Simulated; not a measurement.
# C3H9BFN, SMILES BNC(C)CF: a single point in a Gaussian basis

With the Python package of the program (0.2.0).

At the Python prompt:
```pycon
>>> from dataclasses import dataclass
>>> from pathlib import Path
>>> import dft as az
>>> @dataclass(frozen=True)
... class Settings:
...     basis_set: str = "6-31G*"
...     level: str = "mp2"
...
>>> settings = Settings()
>>> GEOMETRY = """
... B     2.15690    0.43260   -0.37450
... N     1.07840   -0.44090    0.27390
... C    -0.26700   -0.10690   -0.23030
... C    -0.76320    1.21360    0.38220
... C    -1.25080   -1.23770    0.11060
... F    -1.28520   -1.46020    1.47660
... H     2.83920    1.12120    0.29990
... H     2.31870    0.41280   -1.54540
... H     1.31230   -1.42140   -0.00650
... H    -0.25830   -0.00520   -1.34150
... H    -0.74560    1.15970    1.49180
... H    -1.80020    1.42960    0.04710
... H    -0.12090    2.05870    0.05710
... H    -2.27250   -0.98060   -0.24250
... H    -0.94190   -2.17530   -0.39860
... """
>>> c3h9bfn = az.Crystal.molecule()
>>> for line in GEOMETRY.strip().splitlines():
...     symbol, *xyz = line.split()
...     c3h9bfn = c3h9bfn.atom(symbol, [float(v) for v in xyz])
...
>>> calc = (
...     c3h9bfn.calculation()
...     .basis(gaussian=settings.basis_set)
...     .correlation(settings.level)
...     .orbitals()
... )
>>> res = calc.run(runs_dir="runs")

>>> summary = res.report
>>> summary["reference_energy_ev"]
-8092.090267329991
>>> summary["mean_field"]["state"]["spin_squared"]
4.263256414560601e-14
>>> print("reference energy %16.6f eV" % summary["reference_energy_ev"])
reference energy     -8092.090267 eV
>>> print("total energy     %16.6f eV" % summary["free_energy_ev"])
total energy         -8113.835824 eV
>>> print("occupied (up, down):", summary["n_occupied"], " virtual:", summary["n_virtual"], " frozen:", summary["n_frozen"])
occupied (up, down): [18, 18]  virtual: [84, 84]  frozen: 6
>>> print("correlation energy", round(summary["free_energy_ev"] - summary["reference_energy_ev"], 5), "eV")
correlation energy -21.74556 eV
>>> cluster = summary["correlation"].get("coupled_cluster")
>>> if cluster:
...     print("cycles", cluster["cycles"], " T1 diagnostic", round(cluster["t1_diagnostic"], 4), " largest double", round(cluster["largest_double"], 4))
...
>>> lines = Path(summary["orbitals_path"]).read_text().splitlines()
>>> field_of = lambda key: [line.split("=")[1].strip() for line in lines if line.startswith(key)]
>>> orbitals = [(27.211386 * float(e), s, float(n)) for e, s, n in zip(field_of("Ene="), field_of("Spin="), field_of("Occup="))]
>>> homo = max(e for e, _, n in orbitals if n > 0.5)
>>> lumo = min(e for e, _, n in orbitals if n < 0.5)
>>> print(f"HOMO {homo:.3f} eV, LUMO {lumo:.3f} eV, gap {lumo - homo:.3f} eV")
HOMO -10.138 eV, LUMO 2.701 eV, gap 12.839 eV
```

What to keep in mind:
- Total energies depend on the basis set; only differences at equal settings carry meaning.
- The geometry is a force-field or estimated start, not a minimum of this method, and the basis set is short of its limit.
- Levels such as HOMO and LUMO are orbital energies: in Hartree-Fock the gap is too wide and the LUMO hangs on the basis.
- Inner cores stay frozen, so this is valence correlation.
- S² is that of the Hartree-Fock reference.
- Wall time of the script: 4.6 s on 1 thread of Intel(R) Xeon(R) Platinum 8375C CPU @ 2.90GHz (Ice Lake), with other jobs on the host, peak memory 0.26 GiB.

(Lines on the test bed's own set-up are left out of the output.)
